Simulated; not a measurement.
**Cs2C: what a guessed cell relaxes into**

Where does this trial cell of Cs2C go when cell and atoms are let free?

Computed with an electronic-structure code (DFT PBE, scalar-relativistic, plane waves, PAW, unless a step's input says otherwise).

## (1) The structure to begin with

Symmetry: P-3m1, No. 164, trigonal system. The conventional cell has a = 4.122 Å, b = 4.122 Å, c = 18.000 Å, α = 90.00°, β = 90.00°, γ = 120.00°. Around Cs (site symmetry 3m) lie 3 C at 2.85 Å. C (site symmetry -3m) has 6 Cs at 2.85 Å as nearest neighbours.

Structure file:

```cif
data_structure
_symmetry_space_group_name_H-M 'P-3m1'
_symmetry_Int_Tables_number 164
_cell_length_a 4.1220
_cell_length_b 4.1220
_cell_length_c 18.0000
_cell_angle_alpha 90.000
_cell_angle_beta 90.000
_cell_angle_gamma 120.000
_cell_volume 264.87
loop_
_atom_site_label
_atom_site_type_symbol
_atom_site_symmetry_multiplicity
_atom_site_Wyckoff_symbol
_atom_site_fract_x
_atom_site_fract_y
_atom_site_fract_z
_atom_site_occupancy
Cs1 Cs 2 d 0.33333 0.66667 0.41337 1
C1 C 1 b 0.00000 0.00000 0.50000 1
```

The cell is invented: species swapped into a sheet modelled on a layer of Ti2C, with Cs on the Ti sites. Its size is a rough estimate.

It is a sheet, periodic along a and b, with vacuum along c; volumes and pressures of the box carry no meaning, and space groups named for it are those of the box.

## (2) A first look at the guess

The input, input.yaml:

```yaml
crystal:
  lattice:
    - [4.1220339, 0.0, 0.0]
    - [-2.06101695, 3.56978607, 0.0]
    - [0.0, 0.0, 18.0]
  atoms:
    - { symbol: Cs, position: [0.33333333, 0.66666667, 0.413371] }
    - { symbol: Cs, position: [0.66666667, 0.33333333, 0.586629] }
    - { symbol: C, position: [0.0, 0.0, 0.5] }
  periodic: [true, true, false]
basis:
  ecutwfc: 420
kpoints:
  mp_grid: { grid: [6, 6, 1] }
hamiltonian:
  xc: pbe
scf:
  occupations: { method: gaussian, width: 0.1 }
  lower_state_search: "off"
output:
  forces: true
  stress: true
  eigenvalues: true
```

On the command line:

```bash
$ dft run input.yaml --threads 1 --pin off --max-ram 2048MiB --backend cpu --events-out ev --progress --plain --runs-dir out
```

Standard output (excerpt; [...] marks lines left out):

```text
Warning: crystal.periodic: the lattice vector that does not repeat stood 0.000° off the slab's normal, 18.000 Å along it as the deck builds it. The run solves the slab on a vector along the normal, 30.037 Å long, with every atom where it was (on the deck's vector they left 14.88 Å outside [...]
Warning: RAYON_NUM_THREADS=1 ignored (pool sized by the plan → 1); use --threads N
[...]
Pseudopotentials: kind: paw
Pseudopotential: Cs, paw, valence charge 9, recommended cutoff 420 eV (normal), Cs.paw
Pseudopotential: C, paw, valence charge 4, recommended cutoff 420 eV (normal), C.paw
Functional definition: PBE
[...]
Crystal: 3 atoms, lattice volume = 441.992 Å³
Basis set: ecut = 420 eV, 8561 PW (Γ), exchange–correlation on 60×60×432 points (8 copies of the dense FFT grid, shifted against one another)
[...]
SCF converged after 9 iterations
Free energy (F): -11586.949308 eV
[...]
E sigma→0 (E₀):  -11586.924932 eV
Entropy (-TS):   -0.048751 eV (-16.250 meV/atom)
Fermi energy:    -1.772935 eV
[...]
--- Forces (eV/Å), atoms counted from 1 ---
  atom   1  Cs    -0.00000000    -0.00000000    -0.35031990
  atom   2  Cs     0.00000000     0.00000000     0.35031990
  atom   3  C      0.00000000     0.00000000     0.00000000
[...]
--- 2D stress c σ (N/m, compression-positive) ---
        4.839158       0.000000       0.000000
        0.000000       4.839158       0.000000
        0.000000       0.000000       0.000000
  P = ½ c Tr σ = 4.8392 N/m
--- Band table (eV; the first three rows and the last of 7) ---
  k-point 0: bands = ["-24.0503", "-23.8484", "-12.4167", "-10.5035", "-10.2806", "-10.2806", "-10.1874", "-10.1874", "-8.4686", "-2.9283", "-2.0612", "-2.0612", "-1.2974 (-1.2978°)", "-1.0542", "0.1491"]
[...]
  ° read free of the cell's end (the report's vacuum.weakly_bound_levels)
```

It took 4.2 s on 1 thread of Arm Neoverse V2, shared host; peak memory 0.53 GiB.

The probe gives largest force 0.35 eV/Å, gap on this mesh none (metal). A cheap, loose relaxation comes first.

## (3) Spin check on a coarse mesh

input.yaml, as its differences from that of step 2:

```diff
@@ -8,3 +8,3 @@
     - { symbol: Cs, position: [0.66666667, 0.33333333, 0.586629] }
-    - { symbol: C, position: [0.0, 0.0, 0.5] }
+    - { symbol: C, position: [0.0, 0.0, 0.5], spin: 1.0 }
   periodic: [true, true, false]
@@ -23 +23,4 @@
   eigenvalues: true
+  populations: true
+magnetization:
+  spin_polarized: true
```

On the command line:

```bash
$ dft run input.yaml --threads 1 --pin off --max-ram 2048MiB --backend cpu --events-out ev --progress --plain --runs-dir out
```

Standard output (excerpt; [...] marks lines left out):

```text
[...]
SCF converged after 13 iterations
an eigenvalue changed by more than its tolerance at an iteration that met the thresholds in force, so the SCF went on 1 time: the last check found none over its tolerance
Magnetization: 2.0024 μB (12.0012 up, 9.9988 down)
Absolute magnetization: 2.1765 μB (∫|ρ↑−ρ↓|, with the PAW one-centre terms)
[...]
  k-point 0 ↑: bands = ["-24.4288", "-24.2146", "-13.1303", "-10.8783", "-10.6628", "-10.6628", "-10.5794", "-10.5794", "-9.3620", "-3.7322", "-3.1757", "-3.1757", "-1.5139", "-1.2444 (-1.2451°)", "0.1495", "0.3731"]
[...]
  ° read free of the cell's end (the report's vacuum.weakly_bound_levels)
--- Löwdin populations: 3 sites ---
  site symbol       q [e]    m [muB]
     0     Cs      8.1825    -0.0160
     1     Cs      8.1825    -0.0160
     2      C      5.2360     1.9472
  spilling = 0.018137 (of n_electrons = 22.000000)
```

It took 12 s on 1 thread of Arm Neoverse V2, shared host; peak memory 0.65 GiB.

Per atom:

| atom | moment in the atom's sphere (μB) | Löwdin electrons |
| --- | --- | --- |
| Cs1 | 0.09 | 8.18 |
| Cs2 | 0.09 | 8.18 |
| C3 | 1.53 | 5.24 |

The Löwdin counts miss 0.40 of the 22 electrons, which the atomic orbitals do not span, so they are no charges.

The same cell is solved with trial moments on C. The largest site moment that stays is 1.53 μB and the cell's total 2.00 μB. The workflow keeps spin only above 0.25 μB on a site, so spin is kept from here on.

(Part 1 of 3 ends here.)
